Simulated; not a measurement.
Working through an atomisation energy of C2H8SSi, SMILES CSC[SiH3]

Computed with the Python package of the program (0.2.0).

Run as a notebook:

In [1]:
```python
from collections import Counter

import dft as az


def energy_of(molecule, charge=0, unpaired=0):
    calc = molecule.calculation().basis(gaussian="cc-pVDZ").functional("b3lyp", dispersion="d4")
    if charge:
        calc = calc.charge(charge)
    if unpaired:
        calc = calc.spin("collinear", total=unpaired)
    report = calc.run(threads=1).report
    if report["published_state_doubts"]:
        print("  doubts:", report["published_state_doubts"])
    return report["free_energy_ev"]
```

In [2]:
```python
GEOMETRY = """
C    -0.30920    2.19000    0.44740
S     0.56320    0.73600    0.85810
C    -0.22660   -0.40050   -0.35210
Si    0.63110   -2.07570   -0.16600
H    -0.02300    3.04980    1.05720
H    -1.42770    2.09560    0.59610
H    -0.15180    2.51290   -0.60290
H     0.00720    0.00030   -1.35600
H    -1.26740   -0.42780   -0.11140
H    -0.06760   -3.01030   -1.12010
H     0.31210   -2.65900    1.21120
H     2.03670   -2.06640   -0.42760
"""
```

In [3]:
```python
molecule = az.Crystal.molecule()
for line in GEOMETRY.strip().splitlines():
    symbol, *xyz = line.split()
    molecule = molecule.atom(symbol, [float(v) for v in xyz])

# Hund ground states
unpaired = {"C": 2, "S": 2, "Si": 2, "H": 1}
counts = Counter(site.symbol for site in molecule.cartesian_sites)
atom_energy = {s: energy_of(az.Crystal.molecule().atom(s, (0, 0, 0)), 0, unpaired[s]) for s in counts}
whole = energy_of(molecule, 0, 0)
for s, e in atom_energy.items():
    print(f"{s:2s} x{counts[s]}  {e:14.5f} eV")
print(f"C2H8SSi: {whole:.5f} eV")
split = sum(counts[s] * e for s, e in atom_energy.items()) - whole
print(f"atomisation energy (no zero-point term): {split:.3f} eV, {split / sum(counts.values()):.3f} eV an atom")
```
```text
C  x2     -1030.00471 eV
S  x1    -10833.53535 eV
Si x1     -7874.66638 eV
H  x8       -13.63992 eV
C2H8SSi: -20918.53639 eV
atomisation energy (no zero-point term): 41.206 eV, 3.434 eV an atom
```

41.206 eV from the electronic energies, without the zero-point term.

Reading the output:
- Total energies depend on the basis set; only differences at equal settings carry meaning.
- The geometry is a force-field or estimated start, not a minimum of this method, and the basis set is short of its limit. All parts are taken at fixed geometry, without zero-point energy.
- b3lyp holds the VWN-RPA fit, as in Gaussian; the form of ORCA and Turbomole is b3lyp5.
- For Al to Cl the sets with a tight d function, cc-pV(X+d)Z, are usual.
- Finished in 5.1 s on 1 thread of Arm Neoverse V2, on a shared host, peak memory 0.26 GiB.
